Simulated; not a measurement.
# Al4NiPt3: what a guessed cell relaxes into

The task: take a trial cell of Al4NiPt3 to zero force and stress.

Computed with an electronic-structure code (DFT PBE, scalar-relativistic, plane waves, PAW, unless a step's input says otherwise).

## 1. The system as given

It takes space group P4/mmm (No. 123, tetragonal). The conventional cell has a = 4.404 Å, b = 4.404 Å, c = 6.229 Å, α = 90.00°, β = 90.00°, γ = 90.00°. Al (site symmetry 2mm) is surrounded by 2 Ni at 2.70 Å and 6 Pt at 2.70 Å. Ni (site symmetry 4/mmm) has 8 Al at 2.70 Å as nearest neighbours. Around Pt (site symmetry 4/mmm) lie 8 Al at 2.70 Å.

As a file:

```cif
data_structure
_symmetry_space_group_name_H-M 'P 1'
_symmetry_Int_Tables_number 1
_cell_length_a 4.4044
_cell_length_b 4.4044
_cell_length_c 6.2288
_cell_angle_alpha 90.000
_cell_angle_beta 90.000
_cell_angle_gamma 90.000
_cell_volume 120.83
loop_
_atom_site_label
_atom_site_type_symbol
_atom_site_fract_x
_atom_site_fract_y
_atom_site_fract_z
_atom_site_occupancy
Al1 Al 0.50000 0.00000 0.75000 1
Al2 Al 0.50000 0.00000 0.25000 1
Al3 Al 0.00000 0.50000 0.75000 1
Al4 Al 0.00000 0.50000 0.25000 1
Ni1 Ni 0.50000 0.50000 0.00000 1
Pt1 Pt 0.00000 0.00000 0.50000 1
Pt2 Pt 0.00000 0.00000 0.00000 1
Pt3 Pt 0.50000 0.50000 0.50000 1
```

The start is an ordering of an alloy on its end members' structure types: elements ordered on the sites of the AlNi type, Ni/Pt on Ni (P4/mmm, No. 123).

## 2. A first look at the guess

The input, input.yaml:

```yaml
crystal:
  lattice:
    - [4.40443951, 0.0, 0.0]
    - [0.0, 4.40443951, 0.0]
    - [0.0, 0.0, 6.22881809]
  atoms:
    - { symbol: Al, position: [0.5, 0.0, 0.75] }
    - { symbol: Al, position: [0.5, 0.0, 0.25] }
    - { symbol: Al, position: [0.0, 0.5, 0.75] }
    - { symbol: Al, position: [0.0, 0.5, 0.25] }
    - { symbol: Ni, position: [0.5, 0.5, 0.0], spin: 2.0 }
    - { symbol: Pt, position: [0.0, 0.0, 0.5] }
    - { symbol: Pt, position: [0.0, 0.0, 0.0] }
    - { symbol: Pt, position: [0.5, 0.5, 0.5] }
basis:
  ecutwfc: 420
kpoints:
  mp_grid: { grid: [4, 4, 4] }
hamiltonian:
  xc: pbe
scf:
  occupations: { method: gaussian, width: 0.1 }
  lower_state_search: "off"
output:
  forces: true
  stress: true
  eigenvalues: true
  populations: true
magnetization:
  spin_polarized: true
```

Command:

```
> dft run input.yaml --threads 1 --pin off --max-ram 2560MiB --backend cpu --events-out ev --progress --plain --runs-dir out
```

Further runs follow: rough relaxation on the coarse mesh; final relaxation.

**Question.** What will these runs give? Wanted: conventional cell; volume; energy over the elements; gap on the mesh.

**Answer**, as computed:

```
                              quantity                                                                      value
symmetry at the end (tolerance 0.05 Å)                                               space group P4/mmm (No. 123)
                     conventional cell  a = 4.287 Å, b = 4.287 Å, c = 6.162 Å, α = 90.00°, β = 90.00°, γ = 90.00°
                                volume                                                              14.15 Å³/atom
              energy over the elements                                                              -0.85 eV/atom
                       gap on the mesh                                                               none (metal)
```

What this shows: The space group P4/mmm (No. 123) is kept, and the volume per atom shrinks by 6.3 % from the first guess. A negative formation energy is needed for stability but isn't enough; other structures and compounds were not set against it here. No finished test with a distortion of lower symmetry is shown, so the end may be a saddle point. Spin-orbit coupling is left out for Pt. A spin-polarised run here lost its starting moments, which speaks against magnetism, though one start doesn't rule it out. Other magnetic orders were not searched.

Wall time of the runs with 8 atoms in the input, where recorded: PBE single point, 60 s; PBE cell relaxation (2 runs), 4 to 4.7 min each. They ran on one thread of Intel Xeon at 2.5 GHz (Skylake/Cascade Lake). This isn't a like-for-like benchmark. The hosts were shared with other jobs. The program was a development build.
